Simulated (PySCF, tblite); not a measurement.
# C₄H₁₅AsOSi₂: geometry, infrared bands and NMR shifts

What infrared bands and NMR shifts should C₄H₁₅AsOSi₂ (`CCC[As]([SiH3])[SiH2]OC`) show?

Computed with tblite 0.8.0 and PySCF 2.14.0, with density-fitted response routines of our own, on a single molecule in the gas phase. Atoms count from 0, in the outputs and in this text.

## (1) The starting structure

23 atoms, charge 0, multiplicity 1; geometry from: force field or distance geometry start.

Bonds of the start (Å): C0–C1 1.50, C1–C2 1.52, C2–As3 1.92, As3–Si4 2.27, As3–Si5 2.28, Si5–O6 1.72, O6–C7 1.41, C0–H8 1.13, C0–H9 1.12, C0–H10 1.11, C1–H11 1.10, C1–H12 1.11, C2–H13 1.13, C2–H14 1.12, Si4–H15 1.48, Si4–H16 1.46, Si4–H17 1.48, Si5–H18 1.44, Si5–H19 1.49, C7–H20 1.12, C7–H21 1.09, C7–H22 1.10.

## (2) Optimising the geometry with GFN2-xTB

Job settings and geometry (Å):

```
{"job": {"kind": "relax", "xc": "GFN2-xTB", "basis": "xTB"}, "charge": 0, "multiplicity": 1}
C     -3.523500     1.159600     0.038300
C     -2.325900     0.363400    -0.403200
C     -1.463500     0.165300     0.831300
As     0.158600    -0.823600     0.575200
Si    -0.007300    -3.002100    -0.031200
Si     1.894700     0.332500    -0.345700
O      3.256000     0.341300     0.706200
C      4.228700     1.151400     0.090200
H     -3.284300     1.745400     0.968900
H     -4.410100     0.534700     0.315500
H     -3.873600     1.854700    -0.758500
H     -1.783800     0.908000    -1.188100
H     -2.733500    -0.601300    -0.776400
H     -2.070800    -0.328700     1.642500
H     -1.236500     1.185800     1.236100
H      1.170100    -3.516100    -0.772700
H     -1.186900    -3.270400    -0.857400
H     -0.079300    -3.881100     1.158600
H      2.328200    -0.098200    -1.648900
H      1.483800     1.756600    -0.440800
H      3.926800     1.293700    -0.983500
H      4.333500     2.129800     0.567000
H      5.193800     0.626400     0.086700
```

Launch:

```
OMP_NUM_THREADS=1 python probes_run.py task.json out
```

This one command runs all jobs of the session in turn.

Standard output:

```text
step      E/eV     max force
  0    -710.26729    2.835
  1    -710.57729    2.403
  2    -710.86161    1.857
  3    -711.01550    1.430
  4    -711.21075    0.865
  5    -711.27182    0.643
  6    -711.32745    0.360
  7    -711.34785    0.379
  8    -711.38059    0.372
  9    -711.40696    0.359
 10    -711.43936    0.425
 11    -711.47206    0.470
 12    -711.51191    0.413
 13    -711.55306    0.524
 14    -711.58834    0.469
 15    -711.61954    0.413
 16    -711.64936    0.459
 17    -711.67640    0.439
 18    -711.69736    0.266
 19    -711.71087    0.260
 20    -711.72199    0.230
 21    -711.73468    0.291
 22    -711.74845    0.328
 23    -711.76104    0.263
 24    -711.77110    0.184
 25    -711.77865    0.189
 26    -711.78595    0.186
 27    -711.79459    0.215
 28    -711.80349    0.256
 29    -711.81192    0.205
 30    -711.82011    0.216
 31    -711.82849    0.265
 32    -711.83750    0.315
 33    -711.84513    0.216
 34    -711.84936    0.116
 35    -711.85175    0.099
 36    -711.85382    0.121
 37    -711.85609    0.122
 38    -711.85866    0.115
 39    -711.86129    0.112
 40    -711.86381    0.110
 41    -711.86622    0.121
 42    -711.86873    0.114
 43    -711.87150    0.126
 44    -711.87493    0.150
 45    -711.87859    0.160
 46    -711.88264    0.147
 47    -711.88640    0.132
 48    -711.88947    0.120
 49    -711.89151    0.126
 50    -711.89301    0.110
 51    -711.89424    0.075
 52    -711.89546    0.092
 53    -711.89663    0.081
 54    -711.89757    0.059
 55    -711.89820    0.051
 56    -711.89884    0.069
 57    -711.89947    0.073
 58    -711.90011    0.058
 59    -711.90073    0.064
 60    -711.90146    0.066
 61    -711.90243    0.087
 62    -711.90368    0.091
 63    -711.90497    0.070
 64    -711.90610    0.071
 65    -711.90709    0.063
 66    -711.90814    0.081
 67    -711.90941    0.077
 68    -711.91074    0.072
 69    -711.91197    0.067
 70    -711.91314    0.094
 71    -711.91455    0.100
 72    -711.91649    0.137
 73    -711.91875    0.140
 74    -711.92083    0.111
 75    -711.92262    0.099
 76    -711.92442    0.106
 77    -711.92678    0.168
 78    -711.92967    0.240
 79    -711.93248    0.177
 80    -711.93607    0.109
 81    -711.93917    0.139
 82    -711.94179    0.154
 83    -711.94682    0.165
 84    -711.94953    0.085
 85    -711.95111    0.090
 86    -711.95227    0.116
 87    -711.95354    0.100
 88    -711.95483    0.064
 89    -711.95542    0.053
 90    -711.95592    0.061
 91    -711.95646    0.058
 92    -711.95696    0.054
 93    -711.95741    0.054
 94    -711.95779    0.042
 95    -711.95810    0.044
 96    -711.95840    0.035
 97    -711.95876    0.033
 98    -711.95917    0.038
 99    -711.95957    0.045
100    -711.95992    0.052
101    -711.96027    0.044
102    -711.96073    0.043
103    -711.96133    0.045
104    -711.96199    0.056
105    -711.96262    0.061
106    -711.96328    0.051
107    -711.96409    0.059
108    -711.96502    0.058
109    -711.96585    0.050
110    -711.96662    0.054
111    -711.96748    0.068
112    -711.96886    0.097
113    -711.97092    0.107
114    -711.97332    0.086
115    -711.97471    0.084
116    -711.97599    0.068
117    -711.97690    0.070
118    -711.97813    0.086
119    -711.97925    0.062
120    -711.97984    0.048
121    -711.98047    0.041
122    -711.98099    0.037
123    -711.98139    0.036
124    -711.98178    0.045
125    -711.98221    0.042
126    -711.98264    0.059
127    -711.98300    0.043
128    -711.98336    0.046
129    -711.98360    0.044
130    -711.98397    0.037
131    -711.98426    0.031
132    -711.98454    0.033
133    -711.98481    0.034
134    -711.98513    0.035
135    -711.98545    0.047
136    -711.98573    0.039
137    -711.98602    0.042
138    -711.98636    0.048
139    -711.98684    0.065
140    -711.98725    0.062
141    -711.98768    0.047
142    -711.98805    0.046
143    -711.98842    0.050
144    -711.98884    0.057
145    -711.98942    0.054
146    -711.99014    0.072
147    -711.99084    0.068
148    -711.99118    0.074
149    -711.99173    0.054
150    -711.99209    0.043
151    -711.99279    0.028
152    -711.99300    0.032
153    -711.99326    0.032
154    -711.99342    0.027
155    -711.99360    0.030
156    -711.99376    0.032
157    -711.99397    0.033
158    -711.99421    0.037
159    -711.99447    0.036
160    -711.99472    0.040
161    -711.99495    0.036
162    -711.99517    0.030
163    -711.99537    0.027
164    -711.99553    0.026
165    -711.99564    0.023
166    -711.99573    0.022
167    -711.99585    0.028
168    -711.99599    0.038
169    -711.99616    0.032
170    -711.99631    0.029
171    -711.99642    0.022
172    -711.99651    0.022
173    -711.99660    0.018
174    -711.99668    0.022
175    -711.99676    0.020
176    -711.99683    0.017
177    -711.99690    0.016
178    -711.99696    0.018
179    -711.99702    0.018
180    -711.99706    0.020
181    -711.99710    0.017
182    -711.99713    0.013
183    -711.99715    0.010
```

Step by step: (not every step is listed)

| step | energy from step 0 (eV) | largest force (eV/Å) |
| --- | --- | --- |
| 0 | 0.0000 | 2.8353 |
| 1 | -0.3100 | 2.4028 |
| 2 | -0.5943 | 1.8569 |
| 3 | -0.7482 | 1.4296 |
| 4 | -0.9435 | 0.8645 |
| 5 | -1.0045 | 0.6427 |
| 6 | -1.0602 | 0.3596 |
| 7 | -1.0806 | 0.3787 |
| 8 | -1.1133 | 0.3716 |
| 25 | -1.5114 | 0.1889 |
| 42 | -1.6014 | 0.1144 |
| 59 | -1.6334 | 0.0635 |
| 76 | -1.6571 | 0.1058 |
| 93 | -1.6901 | 0.0543 |
| 110 | -1.6993 | 0.0544 |
| 127 | -1.7157 | 0.0433 |
| 144 | -1.7215 | 0.0570 |
| 161 | -1.7277 | 0.0362 |
| 178 | -1.7297 | 0.0177 |
| 179 | -1.7297 | 0.0180 |
| 180 | -1.7298 | 0.0201 |
| 181 | -1.7298 | 0.0174 |
| 182 | -1.7298 | 0.0126 |
| 183 | -1.7299 | 0.0100 |

Distances of close pairs at the start and the end, largest changes first:

| bond | before (Å) | after (Å) | change (Å) |
| --- | --- | --- | --- |
| Si5–O6 | 1.720 | 1.630 | -0.090 |
| C2–As3 | 1.917 | 1.994 | +0.077 |
| As3–Si4 | 2.267 | 2.328 | +0.060 |
| Si5–H18 | 1.439 | 1.480 | +0.041 |
| C0–H8 | 1.125 | 1.088 | -0.037 |
| C7–H20 | 1.124 | 1.093 | -0.032 |
| C0–H9 | 1.120 | 1.088 | -0.031 |
| C2–H13 | 1.127 | 1.096 | -0.031 |

The next job starts from the end point, and lists it.

## (3) Harmonic vibrations with GFN2-xTB

Job settings and geometry (Å):

```
{"job": {"kind": "ir", "xc": "GFN2-xTB", "basis": "xTB"}, "charge": 0, "multiplicity": 1}
C     -3.404976     0.866204    -0.178166
C     -1.994932     0.283337    -0.189160
C     -1.457657     0.087482     1.223325
As     0.373990    -0.684636     1.378419
Si     0.122572    -2.530764    -0.016686
Si     1.450324     0.732837    -0.075992
O      2.964989     0.241493     0.273555
C      4.123481     0.749612    -0.303468
H     -3.413318     1.836322     0.314718
H     -4.085259     0.206013     0.356085
H     -3.775707     0.993101    -1.192924
H     -1.332840     0.954353    -0.743321
H     -2.011727    -0.677083    -0.711949
H     -2.143636    -0.560790     1.780618
H     -1.450092     1.053790     1.740899
H      1.270863    -3.434252     0.126291
H     -0.025595    -2.271557    -1.460523
H     -1.074182    -3.291611     0.384214
H      1.242281     0.650928    -1.539329
H      1.305550     2.175945     0.208140
H      4.132508     0.564129    -1.380090
H      4.197892     1.826879    -0.138360
H      4.980720     0.255253     0.153783
```

Standard output:

```text
mode    cm-1     km/mol
  1      30.9      0.00
  2      47.2      0.02
  3      65.1      0.10
  4      76.9      0.27
  5      86.9      0.20
  6     114.1      0.18
  7     119.2      0.27
  8     128.4      2.37
  9     139.1      0.75
 10     161.9      0.31
 11     228.2      1.78
 12     231.8      0.01
 13     247.0      9.66
 14     302.0      6.41
 15     353.9      3.85
 16     406.2      5.16
 17     436.0     40.86
 18     465.3     26.67
 19     470.1     22.97
 20     606.6     42.64
 21     619.8     12.79
 22     719.2     24.90
 23     735.2    597.46
 24     763.8     64.42
 25     786.4    575.98
 26     800.6    134.64
 27     824.5    166.90
 28     844.0      3.87
 29     862.3    281.43
 30     944.2      2.94
 31    1013.7      6.84
 32    1076.0      1.62
 33    1106.7      9.92
 34    1128.9    183.64
 35    1137.6      4.12
 36    1154.3     46.06
 37    1229.1      0.32
 38    1232.4      1.88
 39    1278.3      0.24
 40    1337.2      0.04
 41    1413.7      1.02
 42    1420.9      0.42
 43    1465.6      0.38
 44    1487.8      4.07
 45    1489.4      1.58
 46    1494.7      1.08
 47    1502.3      3.64
 48    1504.7      1.61
 49    2073.8    343.73
 50    2124.3    224.55
 51    2151.4    385.40
 52    2161.9    270.14
 53    2209.4    309.09
 54    2896.6     44.35
 55    2918.5     45.21
 56    2949.1     38.55
 57    2951.2     51.18
 58    2963.4     43.46
 59    2965.0     48.07
 60    2995.9     29.35
 61    3027.6     44.40
 62    3029.4     40.24
 63    3034.6     27.85
```

Which atoms move in the most intense modes:

| cm⁻¹ | km/mol | atoms |
| --- | --- | --- |
| 735 | 597.5 | H18 40 %, H19 32 %, Si5 18 % |
| 786 | 576.0 | H17 36 %, H15 30 %, H16 19 % |
| 862 | 281.4 | H18 46 %, H19 46 % |
| 2074 | 343.7 | H18 69 %, H19 25 % |
| 2124 | 224.6 | H19 71 %, H18 26 % |
| 2151 | 385.4 | H16 92 % |
| 2162 | 270.1 | H17 94 % |
| 2209 | 309.1 | H15 97 % |

## (4) NMR shieldings: PBE0/pcSseg-1

Settings changed since step 3:

```diff
@@ -1,2 +1,2 @@
-{"job": {"kind": "ir", "xc": "GFN2-xTB", "basis": "xTB"}, "charge": 0, "multiplicity": 1}
+{"job": {"kind": "nmr", "xc": "PBE0", "basis": "pcSseg-1"}, "charge": 0, "multiplicity": 1}
 C     -3.404976     0.866204    -0.178166
```

Method: GIAO PBE0/pcSseg-1 NMR shielding, non-relativistic, gas phase.

Standard output:

```text
coarse grid: 83136 points
cycle   1  E = -3050.3758057826  dE = -2.648e-01  |g| = 9.682e-01  |ddm| = 4.276e+00
cycle   2  E = -3050.2374042780  dE =  1.384e-01  |g| = 1.203e+00  |ddm| = 1.611e+00
cycle   3  E = -3050.4789378572  dE = -2.415e-01  |g| = 2.402e-01  |ddm| = 1.232e+00
cycle   4  E = -3050.4880806099  dE = -9.143e-03  |g| = 5.688e-02  |ddm| = 1.821e-01
cycle   5  E = -3050.4885122668  dE = -4.317e-04  |g| = 1.910e-02  |ddm| = 6.267e-02
cycle   6  E = -3050.4886085126  dE = -9.625e-05  |g| = 4.210e-03  |ddm| = 2.474e-02
cycle   7  E = -3050.4886129594  dE = -4.447e-06  |g| = 1.224e-03  |ddm| = 4.702e-03
final grid: 173552 points
cycle   8  E = -3050.4887109488  dE =  4.819e-08  |g| = 1.503e-03  |ddm| = 3.752e-03
cycle   9  E = -3050.4887105653  dE =  3.835e-07  |g| = 1.940e-03  |ddm| = 3.023e-03
cycle  10  E = -3050.4887115183  dE = -9.530e-07  |g| = 1.367e-04  |ddm| = 1.714e-03
cycle  11  E = -3050.4887115234  dE = -5.033e-09  |g| = 2.397e-05  |ddm| = 1.625e-04
cycle  12  E = -3050.4887115235  dE = -1.064e-10  |g| = 5.764e-06  |ddm| = 2.284e-05
converged SCF energy = -3050.4887115235

GIAO shielding tensors (ppm)
atom      isotropic    diamagn.    paramagn.     s11        s22        s33       span
  0 C      166.532     244.646     -78.114    151.239    159.134    189.223     37.984
  1 C      151.592     250.624     -99.032    135.130    149.297    170.349     35.219
  2 C      161.073     251.313     -90.240    146.082    157.480    179.656     33.574
  3 As    1806.066    2881.374   -1075.308   1568.375   1669.583   2180.240    611.864
  4 Si     429.098     881.324    -452.226    392.492    416.216    478.587     86.095
  5 Si     344.841     882.231    -537.390    277.795    322.129    434.598    156.803
  6 O      337.833     402.079     -64.245    294.368    347.672    371.461     77.093
  7 C      131.198     240.249    -109.050    102.866    103.903    186.826     83.960
  8 H       30.821      28.697       2.124     26.466     29.146     36.851     10.385
  9 H       30.892      28.176       2.716     26.586     29.088     37.003     10.417
 10 H       30.482      27.756       2.726     25.502     27.621     38.322     12.820
 11 H       30.749      34.734      -3.985     24.319     33.642     34.286      9.967
 12 H       30.079      34.176      -4.097     23.607     32.687     33.943     10.337
 13 H       30.464      33.174      -2.711     24.562     29.601     37.228     12.666
 14 H       30.170      33.540      -3.369     24.311     29.541     36.659     12.347
 15 H       27.621      29.781      -2.160     23.657     24.946     34.259     10.602
 16 H       27.418      30.495      -3.077     23.690     25.527     33.036      9.346
 17 H       27.622      30.120      -2.498     23.797     25.177     33.891     10.095
 18 H       26.129      32.263      -6.133     22.490     26.010     29.889      7.399
 19 H       26.152      31.789      -5.637     22.419     25.355     30.680      8.261
 20 H       28.146      27.885       0.261     23.772     25.664     35.002     11.230
 21 H       28.181      27.058       1.124     23.974     25.430     35.140     11.166
 22 H       27.760      26.528       1.232     23.064     25.243     34.973     11.909
```

Wall time 2.6 min (1 thread of Arm Neoverse N1, shared host); peak memory 1.1 GiB.

Shifts follow as δ = σ(reference) − σ, with reference shieldings (ppm) from runs at the same level and on the same kind of geometry: 1H TMS 31.72, 13C TMS 186.9, 29Si TMS 349.2, 17O H2O 336.1, 75As AsH3 1989. The references are single molecules in the gas phase, so shifts against H2O, NH3, PH3, H3PO4 or CFCl3 are not on the usual liquid scales and can be off by tens of ppm. Shifts against hydride references such as AlH4− lie on their own scale. Atoms listed in one row are averaged.

| atoms | environment | σ (ppm) | δ (ppm) |
| --- | --- | --- | --- |
| C7 | methyl carbon bonded to O | 131.2 | 55.7 |
| C1 | sp3 CH2 | 151.6 | 35.3 |
| C2 | sp3 CH2 bonded to As | 161.1 | 25.9 |
| C0 | methyl carbon | 166.5 | 20.4 |
| H18, H19 | hydrogen on a silicon bonded to As, O | 26.14 | 5.58 |
| H15, H16, H17 | hydrogen on a silicon bonded to As | 27.55 | 4.16 |
| H20, H21, H22 | hydrogen on a methyl carbon bonded to O | 28.03 | 3.69 |
| H13, H14 | hydrogen on an sp3 CH2 bonded to As | 30.32 | 1.40 |
| H11, H12 | hydrogen on an sp3 CH2 | 30.41 | 1.30 |
| H8, H9, H10 | hydrogen on a methyl carbon | 30.73 | 0.99 |
| As3 | arsenic bonded to C, 2 Si | 1806 | 183 |
| Si5 | silicon bonded to As, O, 2 H | 344.8 | 4.3 |
| Si4 | silicon bonded to As, 3 H | 429.1 | -79.9 |
| O6 | oxygen bonded to C, Si | 337.8 | -1.8 |

Charges from the same density, by scheme (e):

| atoms | Mulliken | IAO | Hirshfeld | ESP fit |
| --- | --- | --- | --- | --- |
| C0 | -0.26 | -0.42 | -0.12 | -0.47 |
| C1 | -0.30 | -0.23 | -0.07 | 0.18 |
| C2 | -0.37 | -0.42 | -0.11 | 0.13 |
| As3 | -0.39 | 0.01 | 0.04 | -0.42 |
| Si4 | 0.37 | 0.36 | 0.23 | 0.50 |
| Si5 | 0.73 | 0.78 | 0.31 | 0.65 |
| O6 | -0.64 | -0.64 | -0.23 | -0.33 |
| C7 | -0.01 | -0.20 | -0.03 | -0.21 |

Mayer bond orders: C0–C1 1.07, C1–C2 1.00, C2–As3 0.99, As3–Si4 0.91, As3–Si5 0.91, Si5–O6 0.94, O6–C7 0.90.

Orbitals, density, ELF and potential are computed afterwards from the orbital file.

Frontier orbitals at PBE0/pcSseg-1, with the share of their density that lies nearest to each atom:

| orbital | energy (eV) | lies on |
| --- | --- | --- |
| HOMO | -6.84 | As3 63 %; Si4, Si5 about 6 % each |
| LUMO | -0.48 | As3 20 %; Si5 17 %; H19 11 % |

ELF in a plane through or near 10 of the atoms.

Ten even steps from '0' (0.00) to '9' (1.00):
```
0000000000000000000000000000
0000000000000000000000000000
0000000000000000000000000000
0000000000000000000000000000
0000000000676100000000000000
0000046104999700002995000000
0000599904999700005998000000
0000299802899400002994000000
0001266535151300344567610000
0019993738043712875499940000
0019995588248632663079920000
0002640263014651000002000000
0000000000016883000000000000
0000000000023214410000000000
0000000004999229997000000000
0000000007999769998000000000
0000000004999529993000000000
0000000000476101310000000000
0000000000000000000000000000
0000000000000000000000000000
```
The map spans 15.1 Å across and 12.2 Å up, centred on the molecule. Atoms in the plane (x, y in Å): Si5 (-1.5, 0.7), O6 (-2.9, 0.1), C7 (-4.2, 0.6), H8 (3.4, 1.9), H9 (4.1, 0.3), H15 (-1.1, -3.5), H17 (1.2, -3.3), H19 (-1.4, 2.1), H21 (-4.3, 1.7), H22 (-5.0, 0.1).

On the surface of density 0.002 e/bohr³ the electrostatic potential runs from -1.18 V near O6 to 0.80 V near H11.

## (5) Outcome

```
                                                              quantity                                   value
                             strongest single infrared mode (GFN2-xTB)                    735 cm⁻¹, 597 km/mol
                                          zero-point energy (GFN2-xTB)                          109.4 kcal/mol
                                13C shifts against TMS (PBE0/pcSseg-1)              55.7, 35.3, 25.9, 20.4 ppm
1H shifts against TMS (PBE0/pcSseg-1, means over atoms taken as alike)  5.58, 4.16, 3.69, 1.40, 1.30, 0.99 ppm
                              75As shifts against AsH3 (PBE0/pcSseg-1)                                 183 ppm
                               29Si shifts against TMS (PBE0/pcSseg-1)                          4.3, -79.9 ppm
                                17O shifts against H2O (PBE0/pcSseg-1)                                -1.8 ppm
                                 surface potential, least and greatest                      -1.18 V and 0.80 V
```

**Reading.** Over 183 steps the energy fell by 1.730 eV; of the close pairs, Si5–O6 changed most, 1.720 to 1.630 Å. All 63 modes are real, so the xTB geometry is a minimum. The strongest single mode, at 735 cm⁻¹, moves mainly H18 and H19. GFN2-xTB is a fitted tight-binding method: band positions and strengths are rough. Its intensities can rank the bands wrongly. At PBE0/pcSseg-1: The widest tensor belongs to As3: span 612 ppm, with a paramagnetic part of -1075 ppm. By nearest atom (PBE0/pcSseg-1), the HOMO sits on As3 63 %; Si4, Si5 about 6 % each and the LUMO on As3 20 %; Si5 17 %. Spin-orbit coupling is left out, which matters for shieldings and couplings at and beside the heavy atoms.
